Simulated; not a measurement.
# Sr: one candidate structure

Where does Sr go from the start given, alpha-boron type (R-3m, No. 166)?

Computed with an electronic-structure code (DFT PBE, scalar-relativistic, plane waves, PAW, unless a step's input says otherwise).

### Step 1. The system as given

It takes space group R-3m (No. 166, trigonal). Conventional cell: a = 9.960 Å, b = 9.960 Å, c = 25.480 Å, α = 90.00°, β = 90.00°, γ = 120.00°. Sr (site symmetry m) is surrounded by 6 Sr at 3.38 to 3.66 Å. Around Sr (site symmetry m) lie 7 Sr at 3.62 to 4.08 Å.

Structure file:

```xyz
12
Lattice="4.9802 2.8753 8.4932 -4.9802 2.8753 8.4932 0.0000 -5.7506 8.4932" Properties=species:S:1:pos:R:3 pbc="T T T"
Sr   -3.2043    1.8500    5.7243
Sr    0.0000   -3.7001    5.7243
Sr    3.2043    1.8500    5.7243
Sr    3.2043   -1.8500   19.7553
Sr   -3.2043   -1.8500   19.7553
Sr    0.0000    3.7001   19.7553
Sr   -2.0390    1.1772    9.1129
Sr    0.0000   -2.3544    9.1129
Sr    2.0390    1.1772    9.1129
Sr    2.0390   -1.1772   16.3667
Sr   -2.0390   -1.1772   16.3667
Sr    0.0000    2.3544   16.3667
```

### Step 2. Quick check of gap, pressure and forces

input.yaml reads:

```yaml
crystal:
  lattice:
    - [4.9801708248, 2.8753029663, 8.4931940913]
    - [-4.9801708248, 2.8753029663, 8.4931940913]
    - [0.0, -5.7506059324, 8.4931940913]
  atoms:
    - { symbol: Sr, position: [0.01019, 0.65361, 0.01019] }
    - { symbol: Sr, position: [0.01019, 0.01019, 0.65361] }
    - { symbol: Sr, position: [0.65361, 0.01019, 0.01019] }
    - { symbol: Sr, position: [0.98981, 0.34639, 0.98981] }
    - { symbol: Sr, position: [0.34639, 0.98981, 0.98981] }
    - { symbol: Sr, position: [0.98981, 0.98981, 0.34639] }
    - { symbol: Sr, position: [0.22118, 0.6306, 0.22118] }
    - { symbol: Sr, position: [0.22118, 0.22118, 0.6306] }
    - { symbol: Sr, position: [0.6306, 0.22118, 0.22118] }
    - { symbol: Sr, position: [0.77882, 0.3694, 0.77882] }
    - { symbol: Sr, position: [0.3694, 0.77882, 0.77882] }
    - { symbol: Sr, position: [0.77882, 0.77882, 0.3694] }
basis:
  ecutwfc: 420
kpoints:
  mp_grid: { grid: [3, 3, 3] }
hamiltonian:
  xc: pbe
scf:
  occupations: { method: gaussian, width: 0.1 }
  lower_state_search: "off"
output:
  forces: true
  stress: true
  eigenvalues: true
```

What it wrote:

```text
Warning: RAYON_NUM_THREADS=1 ignored (pool sized by the plan → 1); use --threads N
Engine: dft, aarch64-unknown-linux-gnu
Pseudopotentials: kind: paw
Pseudopotential: Sr, paw, valence charge 10, recommended cutoff 420 eV (normal), Sr.paw
Functional definition: PBE
  parameter kappa = 0.804
  parameter beta = 0.06672455060314922
  exchange = pbe_x(kappa = kappa, mu = beta*pi^2/3)
  correlation = pbe_c(beta = beta)
Crystal: 12 atoms, lattice volume = 729.710 Å³
Basis set: ecut = 420 eV, 14195 PW (Γ), exchange–correlation on 144×144×144 points (8 copies of the dense FFT grid, shifted against one another)
Bands: 72, of which v1, the nominal top of the filled ones, is band 60 counted from 1 (59 counted from 0)
Symmetry: 12 space group operations
Space group: R-3m (ITA 166), of the structure as read, at distance tolerance 9.0e-5 Å
k-points: 6 of 27
Non-local potential: Sr, projectors of the file, l = 0: 3, l = 1: 2, l = 2: 2
PAW form: soft (Blöchl's): semilocal exchange-correlation on the pseudo side does not see the compensation charge
PAW one-centre angular grid: Sr, 110 points (default); XC on 64 Gauss nodes
Initial density: superposition of atomic densities (neutral atoms: chi_scale 0, normalization atom), corrected by the library's trained network
Initial wavefunctions: pseudopotential atomic-orbital guess
Functional: x = pbe(κ = 0.804, μ = 0.2195149727645171), c = pbe(β = 0.06672455060314922)
SCF iter   1: F=—  HF=-42519.182792 eV  |F-HF|=—  |Δ(HF+E_count)|=         —  Δρ=2.70e-3  dr2=4.70e-1  ethr=1.77e-3  ⟨swp⟩=13.8  Hψ=2627  notcnv=0
preconditioner: auto → LDOS  [metal: Δε(μ)=0.049 eV  Ē_g=1.510 eV  σ=0.100 eV  W_gap=0.26  n_scr=112 (ndim 8)  ℏωp=6.7 eV  f_vac=0.044  D(μ)=29.42/eV (n_scr^D=258)  β→1.0]
SCF iter   2: F=—  HF=-42519.148534 eV  |F-HF|=—  |Δ(HF+E_count)|=   3.43e-2  Δρ=1.46e-3  dr2=4.26e-2  ethr=3.92e-4  ⟨swp⟩=3.0  Hψ=599  notcnv=0  defer=6
SCF iter   3: F=—  HF=-42519.152435 eV  |F-HF|=—  |Δ(HF+E_count)|=   3.90e-3  Δρ=8.15e-4  dr2=2.05e-2  ethr=3.55e-5  ⟨swp⟩=2.5  Hψ=741  notcnv=0  defer=6
SCF iter   4: F=—  HF=-42519.150782 eV  |F-HF|=—  |Δ(HF+E_count)|=   1.65e-3  Δρ=2.69e-4  dr2=1.42e-3  ethr=1.71e-5  ⟨swp⟩=2.0  Hψ=721  notcnv=0  defer=6
SCF iter   5: F=—  HF=-42519.151044 eV  |F-HF|=—  |Δ(HF+E_count)|=   2.62e-4  Δρ=8.10e-5  dr2=1.44e-4  ethr=1.19e-6  ⟨swp⟩=2.8  Hψ=755  notcnv=0  defer=6
SCF iter   6: F=—  HF=-42519.151045 eV  |F-HF|=—  |Δ(HF+E_count)|=   5.81e-7  Δρ=3.98e-5  dr2=2.80e-5  ethr=1.20e-7  ⟨swp⟩=2.8  Hψ=692  notcnv=0  defer=6
SCF iter   7: F=—  HF=-42519.150666 eV  |F-HF|=—  |Δ(HF+E_count)|=   3.79e-4  Δρ=1.15e-5  dr2=2.20e-6  ethr=2.33e-8  ⟨swp⟩=2.2  Hψ=682  notcnv=0  defer=7
SCF iter   8: F=—  HF=-42519.150668 eV  |F-HF|=—  |Δ(HF+E_count)|=   1.59e-6  Δρ=3.68e-6  dr2=3.19e-7  ethr=1.83e-9  ⟨swp⟩=2.8  Hψ=734  notcnv=0  defer=7
SCF iter   9: F=-42519.150668 eV  HF=-42519.150668 eV  |F-HF|=6.13e-9  |Δ(HF+E_count)|=   1.45e-7  Δρ=1.24e-6  dr2=2.18e-8  ethr=8.33e-11  ⟨swp⟩=18.7  Hψ=2370  notcnv=0
SCF 1 converged in 9 iterations: F = -42519.150668 eV  dr2 = 2.18e-8
SCF converged after 9 iterations
Free energy (F): -42519.150668 eV
Harris-Foulkes:  -42519.150668 eV  (|F-HF|=6.13e-9)
Internal energy: -42518.997284 eV  (E = F + TS)
E sigma→0 (E₀):  -42519.073976 eV
Entropy (-TS):   -0.153384 eV (-12.782 meV/atom)
Fermi energy:    4.140549 eV
--- Per-component energies (eV) ---
  E_band       = -1745.135245
  E_kinetic    = 2918.942180
  E_local      = -11161.916912  (includes V_loc(G=0)·N_el)
  E_nonlocal   = 2441.913782
  E_hartree    = 3231.354127
  E_xc         = -2059.766307
  E_vxc        = -1918.181283  (∫ρ·V_xc dr)
  E_paw        = -32337.720679  (= ΣΔE_a)
  E_vpaw       = -488.598740  (= ΣTr[D̂ρ^β])
  E_aug_tail   = -0.000015  (compensation charges beyond the density's cutoff)
  E_ewald      = -5551.803460
  E_smearing   = -0.153384  (= −TS)
  E_closure    = -0.000000  (closes the sum)
  Σ components = -42519.150668   (vs F -42519.150668, Δ=0.00e0)
--- Forces (eV/Å), atoms counted from 1 ---
  atom   1  Sr     0.59672331    -0.34451837    -0.12885929
  atom   2  Sr     0.00000000     0.68903673    -0.12885929
  atom   3  Sr    -0.59672331    -0.34451837    -0.12885929
  atom   4  Sr    -0.59672331     0.34451837     0.12885929
  atom   5  Sr     0.59672331     0.34451837     0.12885929
  atom   6  Sr     0.00000000    -0.68903673     0.12885929
  atom   7  Sr     1.00636022    -0.58102234     0.24968264
  atom   8  Sr     0.00000000     1.16204469     0.24968264
  atom   9  Sr    -1.00636022    -0.58102234     0.24968264
  atom  10  Sr    -1.00636022     0.58102234    -0.24968264
  atom  11  Sr     1.00636022     0.58102234    -0.24968264
  atom  12  Sr     0.00000000    -1.16204469    -0.24968264
  max |Σ_I F_I| component: 2.27e-16 eV/Å
--- Stress (GPa, compression-positive) ---
        3.601651       0.000000       0.000000
        0.000000       3.601651       0.000000
        0.000000       0.000000       4.656106
  P = ⅓ Tr σ = 3.9531 GPa (39.531 kbar)
--- Band table (eV; the first three rows and the last of 6) ---
  k-point 0: bands = ["-32.5538", "-32.5139", "-32.5139", "-32.5080", "-32.4742", "-32.4742", "-32.3834", "-32.3680", "-32.3680", "-32.3514", "-32.3514", "-32.3475", "-14.9443", "-14.8259", "-14.8259", "-14.7696", "-14.7172", "-14.7172", "-14.7121", "-14.6590", "-14.6590", "-14.6035", "-14.6035", "-14.5955", "-14.5913", "-14.5127", "-14.5127", "-14.4715", "-14.4361", "-14.4205", "-14.4205", "-14.3940", "-14.3940", "-14.3831", "-14.3831", "-14.3586", "-14.3207", "-14.3207", "-14.2912", "-14.2912", "-14.2814", "-14.2814", "-14.2728", "-14.2460", "-14.2460", "-14.2278", "-14.2278", "-14.1697", "0.8452", "2.8718", "2.9618", "2.9618", "2.9785", "3.1884", "3.2660", "3.2660", "3.6039", "3.6839", "3.6839", "3.9756", "4.1855", "4.1855", "4.2367", "4.4967", "4.4967", "4.6586", "4.6586", "4.6656", "4.9227", "4.9281", "4.9596", "4.9596"]
  k-point 1: bands = ["-32.5491", "-32.5297", "-32.5139", "-32.4936", "-32.4774", "-32.4742", "-32.3800", "-32.3718", "-32.3681", "-32.3561", "-32.3513", "-32.3426", "-14.9229", "-14.8571", "-14.8265", "-14.7516", "-14.7231", "-14.7074", "-14.7058", "-14.6769", "-14.6751", "-14.6240", "-14.6151", "-14.5990", "-14.5852", "-14.5088", "-14.4698", "-14.4580", "-14.4510", "-14.4410", "-14.4152", "-14.3952", "-14.3844", "-14.3766", "-14.3666", "-14.3485", "-14.3261", "-14.3095", "-14.2898", "-14.2854", "-14.2772", "-14.2755", "-14.2719", "-14.2575", "-14.2517", "-14.2427", "-14.2278", "-14.1882", "1.1363", "2.0636", "2.6760", "2.8319", "3.0893", "3.2161", "3.2727", "3.5765", "3.6713", "3.9037", "3.9844", "4.1213", "4.1754", "4.2720", "4.3367", "4.4610", "4.4801", "4.5824", "4.7168", "4.7566", "4.8694", "4.9417", "4.9746", "5.0375"]
  k-point 2: bands = ["-32.5478", "-32.5305", "-32.5155", "-32.4936", "-32.4785", "-32.4720", "-32.3797", "-32.3715", "-32.3687", "-32.3561", "-32.3513", "-32.3426", "-14.9204", "-14.8601", "-14.8193", "-14.7511", "-14.7236", "-14.7063", "-14.7052", "-14.6806", "-14.6758", "-14.6227", "-14.6189", "-14.6039", "-14.6030", "-14.4928", "-14.4820", "-14.4625", "-14.4420", "-14.4327", "-14.4198", "-14.3868", "-14.3825", "-14.3734", "-14.3499", "-14.3486", "-14.3279", "-14.3083", "-14.2931", "-14.2905", "-14.2771", "-14.2762", "-14.2738", "-14.2598", "-14.2535", "-14.2478", "-14.2273", "-14.1886", "1.2268", "2.2383", "2.3359", "2.5377", "2.9160", "3.1653", "3.5765", "3.7818", "3.8485", "3.9814", "4.0555", "4.1238", "4.2016", "4.2223", "4.2513", "4.4244", "4.4455", "4.5391", "4.6806", "4.7074", "4.9153", "4.9719", "4.9847", "5.0071"]
  k-point 5: bands = ["-32.5461", "-32.5323", "-32.5155", "-32.4959", "-32.4759", "-32.4720", "-32.3790", "-32.3723", "-32.3687", "-32.3561", "-32.3513", "-32.3426", "-14.9174", "-14.8583", "-14.8205", "-14.7486", "-14.7220", "-14.7072", "-14.6986", "-14.6866", "-14.6814", "-14.6285", "-14.6211", "-14.6111", "-14.6042", "-14.4922", "-14.4791", "-14.4695", "-14.4496", "-14.4309", "-14.4002", "-14.3798", "-14.3739", "-14.3547", "-14.3514", "-14.3502", "-14.3318", "-14.3071", "-14.3015", "-14.2889", "-14.2849", "-14.2838", "-14.2771", "-14.2608", "-14.2561", "-14.2414", "-14.2276", "-14.1899", "1.4606", "1.9735", "2.0118", "2.5737", "2.9853", "3.5365", "3.7140", "3.7247", "3.8125", "3.9170", "3.9948", "4.0727", "4.1636", "4.2138", "4.2645", "4.3433", "4.4055", "4.6626", "4.7496", "4.8155", "4.8471", "4.9914", "5.0054", "5.0337"]
```

It took 61 s on 1 thread of an Arm CPU, shared host; peak memory 0.91 GiB.

From the probe: pressure 4.0 GPa, largest force 1.19 eV/Å, gap on this mesh none (metal). Stress or forces are large, so a loose relaxation on a coarse mesh comes first.

[end of part 1 of 3]
